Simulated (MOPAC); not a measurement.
# C2H7BS (SMILES CB(C)S) at AM1, part 2 of 2

MOPAC 23.2.5.

## 3. The doublet cation: a geometry optimisation at AM1

mol.mop

```
AM1 DISP DOUBLET GNORM=0.05 CHARGE=1 CYCLES=300 THREADS=1 AUX(PRECISION=6)
optimise of C2H7BS

C 0.085704 1 0.958604 1 -0.885210 1
B -0.177944 1 -0.295324 1 -0.040065 1
C 0.448359 1 -0.426164 1 1.355253 1
S -1.168371 1 -1.627678 1 -0.558249 1
H 1.186188 1 1.041972 1 -1.020821 1
H -0.287594 1 1.831378 1 -0.305927 1
H -0.416870 1 0.914745 1 -1.872790 1
H 0.169106 1 -1.385770 1 1.837630 1
H 1.551440 1 -0.364451 1 1.233184 1
H 0.085883 1 0.429758 1 1.964848 1
H -1.528291 1 -1.195932 1 -1.752629 1
```

On the command line:

```
mopac mol.mop
```

mol.out:

```text
MOPAC v23.2.5
AM1 CALCULATION RESULTS

 *  AM1        - The AM1 Hamiltonian to be used
 *  DOUBLET    - SPIN STATE DEFINED AS A DOUBLET
 *
 *
 *
 *                 CHARGE ON SYSTEM = +1
 *
 *
 *
 *  THREADS=1  - MULTI-THREADING NOT USED
 *  CYCLES=    - DO A MAXIMUM OF 300 STEPS
 *  GNORM      - EXIT WHEN GRADIENT NORM DROPS BELOW 0.050
 *  AUX        - OUTPUT AUXILIARY INFORMATION
 *  DISP       - PRINT DISPERSION AND HYDROGEN BOND ENERGIES
AM1 DISP DOUBLET GNORM=0.05 CHARGE=1 CYCLES=300 THREADS=1 AUX(PRECISION=6)
 optimise of C2H7BS

   ATOM   CHEMICAL          X               Y               Z
  NUMBER   SYMBOL      (ANGSTROMS)     (ANGSTROMS)     (ANGSTROMS)

     1       C          0.08570400  *   0.95860400  *  -0.88521000  *
     2       B         -0.17794400  *  -0.29532400  *  -0.04006500  *
     3       C          0.44835900  *  -0.42616400  *   1.35525300  *
     4       S         -1.16837100  *  -1.62767800  *  -0.55824900  *
     5       H          1.18618800  *   1.04197200  *  -1.02082100  *
     6       H         -0.28759400  *   1.83137800  *  -0.30592700  *
     7       H         -0.41687000  *   0.91474500  *  -1.87279000  *
     8       H          0.16910600  *  -1.38577000  *   1.83763000  *
     9       H          1.55144000  *  -0.36445100  *   1.23318400  *
    10       H          0.08588300  *   0.42975800  *   1.96484800  *
    11       H         -1.52829100  *  -1.19593200  *  -1.75262900  *

          CARTESIAN COORDINATES

    NO.       ATOM           X           Y           Z

     1         C          0.0857      0.9586     -0.8852
     2         B         -0.1779     -0.2953     -0.0401
     3         C          0.4484     -0.4262      1.3553
     4         S         -1.1684     -1.6277     -0.5582
     5         H          1.1862      1.0420     -1.0208
     6         H         -0.2876      1.8314     -0.3059
     7         H         -0.4169      0.9147     -1.8728
     8         H          0.1691     -1.3858      1.8376
     9         H          1.5514     -0.3645      1.2332
    10         H          0.0859      0.4298      1.9648
    11         H         -1.5283     -1.1959     -1.7526

           Empirical Formula: C2 H7 B S  =    11 atoms

      MOLECULAR POINT GROUP   :   Cs

 DOUBLET STATE CALCULATION

          UHF CALCULATION, NO. OF ALPHA ELECTRONS =   12
                           NO. OF BETA  ELECTRONS =   11

          Geometry optimization using EF

          DIAGONAL MATRIX USED AS START HESSIAN

 CYCLE:     1 TIME:   0.008 TIME LEFT:  2.00D  GRAD.:   106.633 HEAT:  187.8091
 CYCLE:     2 TIME:   0.004 TIME LEFT:  2.00D  GRAD.:    76.587 HEAT:  185.3006
 CYCLE:     3 TIME:   0.004 TIME LEFT:  2.00D  GRAD.:    33.124 HEAT:  183.9655
 CYCLE:     4 TIME:   0.008 TIME LEFT:  2.00D  GRAD.:    37.247 HEAT:  183.8812
 CYCLE:     5 TIME:   0.004 TIME LEFT:  2.00D  GRAD.:    16.342 HEAT:  183.6086
 CYCLE:     6 TIME:   0.004 TIME LEFT:  2.00D  GRAD.:     7.695 HEAT:  183.5238
 CYCLE:     7 TIME:   0.004 TIME LEFT:  2.00D  GRAD.:     6.834 HEAT:  183.4521
 CYCLE:     8 TIME:   0.000 TIME LEFT:  2.00D  GRAD.:     5.961 HEAT:  183.3809
 CYCLE:     9 TIME:   0.004 TIME LEFT:  2.00D  GRAD.:     8.213 HEAT:  183.3495
 CYCLE:    10 TIME:   0.000 TIME LEFT:  2.00D  GRAD.:     5.087 HEAT:  183.3143
[... 124 lines of further cycles ...]
 CYCLE:   135 TIME:   0.004 TIME LEFT:  2.00D  GRAD.:     0.061 HEAT:  178.2093
 CYCLE:   136 TIME:   0.000 TIME LEFT:  2.00D  GRAD.:     0.060 HEAT:  178.2093
 CYCLE:   137 TIME:   0.004 TIME LEFT:  2.00D  GRAD.:     0.061 HEAT:  178.2093
 CYCLE:   138 TIME:   0.000 TIME LEFT:  2.00D  GRAD.:     0.059 HEAT:  178.2093
 CYCLE:   139 TIME:   0.004 TIME LEFT:  2.00D  GRAD.:     0.062 HEAT:  178.2093
 CYCLE:   140 TIME:   0.000 TIME LEFT:  2.00D  GRAD.:     0.059 HEAT:  178.2093
 CYCLE:   141 TIME:   0.004 TIME LEFT:  2.00D  GRAD.:     0.058 HEAT:  178.2093
 CYCLE:   142 TIME:   0.004 TIME LEFT:  2.00D  GRAD.:     0.063 HEAT:  178.2093
 CYCLE:   143 TIME:   0.000 TIME LEFT:  2.00D  GRAD.:     0.058 HEAT:  178.2093
 CYCLE:   144 TIME:   0.004 TIME LEFT:  2.00D  GRAD.:     0.058 HEAT:  178.2093

 HEAT OF FORMATION IS ESSENTIALLY STATIONARY

 -------------------------------------------------------------------------------
 AM1 DISP DOUBLET GNORM=0.05 CHARGE=1 CYCLES=300 THREADS=1 AUX(PRECISION=6)
 optimise of C2H7BS

     GEOMETRY OPTIMISED USING EIGENVECTOR FOLLOWING (EF).
     SCF FIELD WAS ACHIEVED

                              AM1 CALCULATION

          FINAL HEAT OF FORMATION =        178.20931 KCAL/MOL =     745.62775 KJ/MOL

          TOTAL ENERGY            =     -14033.00088 KCAL/MOL = ELECTRONIC ENERGY + CORE-CORE REPULSION
          ENERGY OF ATOMS         =      14211.21019 KCAL/MOL
                              SUM =        178.20931 KCAL/MOL
          DISPERSION ENERGY       =          0.00000 KCAL/MOL
                              SUM =        178.20931 KCAL/MOL = FINAL HEAT OF FORMATION

          TOTAL ENERGY            =       -608.52851 EV
          ELECTRONIC ENERGY       =      -2009.65066 EV
          CORE-CORE REPULSION     =       1401.12214 EV
          COSMO AREA              =        119.08 SQUARE ANGSTROMS
          COSMO VOLUME            =        106.87 CUBIC ANGSTROMS

          GRADIENT NORM           =          0.05792          =       0.01746 PER ATOM
          IONIZATION POTENTIAL    =         15.942919 EV
          ALPHA SOMO LUMO (EV)    =        -16.503 -5.730
          BETA  SOMO LUMO (EV)    =        -15.943 -8.008
          NO. OF ALPHA ELECTRONS  =         12
          NO. OF BETA  ELECTRONS  =         11
          MOLECULAR WEIGHT        =         73.9473         POINT GROUP:  C1

          MOLECULAR DIMENSIONS (Angstroms)

            Atom       Atom       Distance
            H     8    H     7     4.44066
            H    11    H    10     3.91448
            S     4    H     5     2.57468

          SCF CALCULATIONS        =        167

          WALL-CLOCK TIME         =      0.477 SECONDS
          COMPUTATION TIME        =      0.460 SECONDS

   ATOM   CHEMICAL          X               Y               Z
  NUMBER   SYMBOL      (ANGSTROMS)     (ANGSTROMS)     (ANGSTROMS)

     1       C         -0.03130293  *   0.90206519  *  -0.89239634  *
     2       B         -0.12204628  *  -0.27033955  *   0.08246549  *
     3       C          0.56358513  *  -0.50211471  *   1.40971041  *
     4       S         -1.36961188  *  -1.32307054  *  -0.73247206  *
     5       H          1.04013897  *   0.99529774  *  -1.19372840  *
     6       H         -0.34288099  *   1.80529957  *  -0.31058559  *
     7       H         -0.67293427  *   0.80867500  *  -1.80112600  *
     8       H          0.35531183  *  -1.49843344  *   1.85119136  *
     9       H          1.65982241  *  -0.36881894  *   1.24266722  *
    10       H          0.19575716  *   0.30598437  *   2.09036312  *
    11       H         -0.51728495  *  -2.11872469  *  -1.37714662  *

                             CARTESIAN COORDINATES

   1    C       -0.031302932     0.902065191    -0.892396345
   2    B       -0.122046281    -0.270339546     0.082465491
   3    C        0.563585128    -0.502114712     1.409710408
   4    S       -1.369611875    -1.323070536    -0.732472057
   5    H        1.040138972     0.995297743    -1.193728396
   6    H       -0.342880994     1.805299567    -0.310585589
   7    H       -0.672934274     0.808674999    -1.801126002
   8    H        0.355311826    -1.498433441     1.851191363
   9    H        1.659822413    -0.368818944     1.242667219
  10    H        0.195757162     0.305984367     2.090363121
  11    H       -0.517284946    -2.118724690    -1.377146624

           Empirical Formula: C2 H7 B S  =    11 atoms

      MOLECULAR POINT GROUP   :   C1

          ALPHA EIGENVALUES
 -37.34474 -33.57606 -26.77551 -23.47946 -20.70990 -19.88632 -19.23838 -18.88268
 -17.98605 -17.58639 -17.08466 -16.50275  -5.72954  -5.14533  -4.16888  -1.92542
  -0.63815  -0.52216  -0.17218  -0.14478  -0.05962   0.16805   0.51159

           BETA EIGENVALUES
 -37.25152 -33.47955 -25.69002 -22.93160 -20.23726 -19.26559 -18.56586 -17.99620
 -17.96786 -17.40443 -15.94292  -8.00755  -5.41453  -4.82945  -3.85975  -1.82130
  -0.63362  -0.47488  -0.18112  -0.15350  -0.04479   0.17390   0.50978

              NET ATOMIC CHARGES AND DIPOLE CONTRIBUTIONS

  ATOM NO.   TYPE          CHARGE      No. of ELECS.   s-Pop       p-Pop
    1          C          -0.361436        4.3614     1.24592     3.11551
    2          B           0.143519        2.8565     1.25254     1.60394
    3          C          -0.321783        4.3218     1.23598     3.08580
    4          S           0.568706        5.4313     1.88735     3.54394
    5          H           0.166816        0.8332     0.83318
    6          H           0.172571        0.8274     0.82743
    7          H           0.119985        0.8800     0.88002
    8          H           0.125151        0.8748     0.87485
    9          H           0.155931        0.8441     0.84407
   10          H           0.161612        0.8384     0.83839
   11          H           0.068928        0.9311     0.93107
 DIPOLE           X         Y         Z       TOTAL
 POINT-CHG.    -0.633    -0.834    -0.584     1.199
 HYBRID         1.076    -0.214    -0.229     1.121
 SUM            0.443    -1.048    -0.813     1.398

          ATOMIC ORBITAL ELECTRON POPULATIONS

     Atom    s        px        py        pz
    1  C   1.24592   1.06386   1.01940   1.03225
    2  B   1.25254   0.38844   0.56166   0.65384
    3  C   1.23598   1.04242   1.06388   0.97950
    4  S   1.88735   1.26828   1.08165   1.19401
    5  H   0.83318
    6  H   0.82743
    7  H   0.88002
    8  H   0.87485
    9  H   0.84407
   10  H   0.83839
   11  H   0.93107

                    (SZ)    =    0.500000
                    (S**2)  =    0.776866

          ATOMIC ORBITAL SPIN POPULATIONS

    Atom   Total    s     px     py     pz
         Atomic
    1  C  0.0648  0.011  0.015  0.038  0.001
    2  B -0.0893 -0.006 -0.035 -0.036 -0.012
    3  C  0.0020  0.001  0.000  0.001  0.000
    4  S  1.1170  0.019  0.111  0.502  0.484
    5  H  0.0028  0.003
    6  H  0.0051  0.005
    7  H -0.0012 -0.001
    8  H -0.0013 -0.001
    9  H -0.0030 -0.003
   10  H -0.0022 -0.002
   11  H -0.0946 -0.095

 *                    *
 * JOB ENDED NORMALLY *
 *                    *

 TOTAL JOB TIME:             0.48 SECONDS

 == MOPAC DONE ==
```

Wall time 0.51 s (1 thread of Intel Xeon Platinum 8259CL at 2.50GHz (Skylake/Cascade Lake), shared host).

Steps, from the record of the run:

```tsv
step	energy from the first frame kept (eV)	largest force (eV/Å)
0	0.0000	3.6707
6	-0.1889	0.1351
12	-0.1985	0.0816
18	-0.2007	0.0125
24	-0.2009	0.0116
30	-0.2013	0.0199
36	-0.2469	0.7083
42	-0.3663	0.3422
48	-0.4093	0.1114
54	-0.4119	0.0168
60	-0.4124	0.0238
66	-0.4138	0.0210
72	-0.4145	0.0164
78	-0.4153	0.0297
84	-0.4153	0.0892
90	-0.4160	0.0071
96	-0.4160	0.0023
102	-0.4161	0.0348
108	-0.4157	0.2275
114	-0.4162	0.0141
120	-0.4162	0.0671
126	-0.4163	0.0060
132	-0.4163	0.0014
138	-0.4163	0.0013
143	-0.4163	0.0013
```

After the run. Bond lengths: C1–B2 1.527 Å, B2–C3 1.512 Å, B2–S4 1.824 Å, C1–H5 1.117 Å, C1–H6 1.119 Å, C1–H7 1.116 Å, C3–H8 1.109 Å, C3–H9 1.117 Å, C3–H10 1.119 Å, S4–H11 1.332 Å. Some angles: C1–B2–C3 130.6°, C1–B2–S4 101.4°, C3–B2–S4 127.9°, B2–C1–H5 107.1°, B2–C1–H6 105.7°, B2–C1–H7 114.9°, B2–C3–H8 113.7°, B2–C3–H9 107.2°, B2–C3–H10 105.9°, B2–S4–H11 97.1°.

## 4. Outcome

The summary covers parts 1 to 2.

At AM1:

```
                                                               quantity           value
                                    run 1, AM1: total energy at the end    -22.69822 Eh
                                              run 1, AM1: dipole moment          1.62 D
                                                run 1, AM1: HOMO energy        -9.93 eV
                                                run 1, AM1: LUMO energy         0.97 eV
                                              run 1, AM1: HOMO–LUMO gap        10.89 eV
                                          run 1, AM1: heat of formation  -32.1 kcal/mol
                                doublet cation: total energy at the end    -22.36301 Eh
                             doublet cation: HOMO energy (over α and β)       -15.94 eV
                             doublet cation: LUMO energy (over α and β)        -8.01 eV
                                      doublet cation: heat of formation  178.2 kcal/mol
                                                   doublet cation: ⟨S²⟩           0.777
adiabatic ionisation energy (to the doublet cation, no zero-point term)        9.122 eV
```

In words: The adiabatic ionisation energy (to the doublet cation, no zero-point term) is 9.12 eV (210 kcal/mol). The optimisation (run 1, AM1) took 134 steps and changed the energy by -0.168 eV. The optimisation (doublet cation) took 143 steps and changed the energy by -0.416 eV.
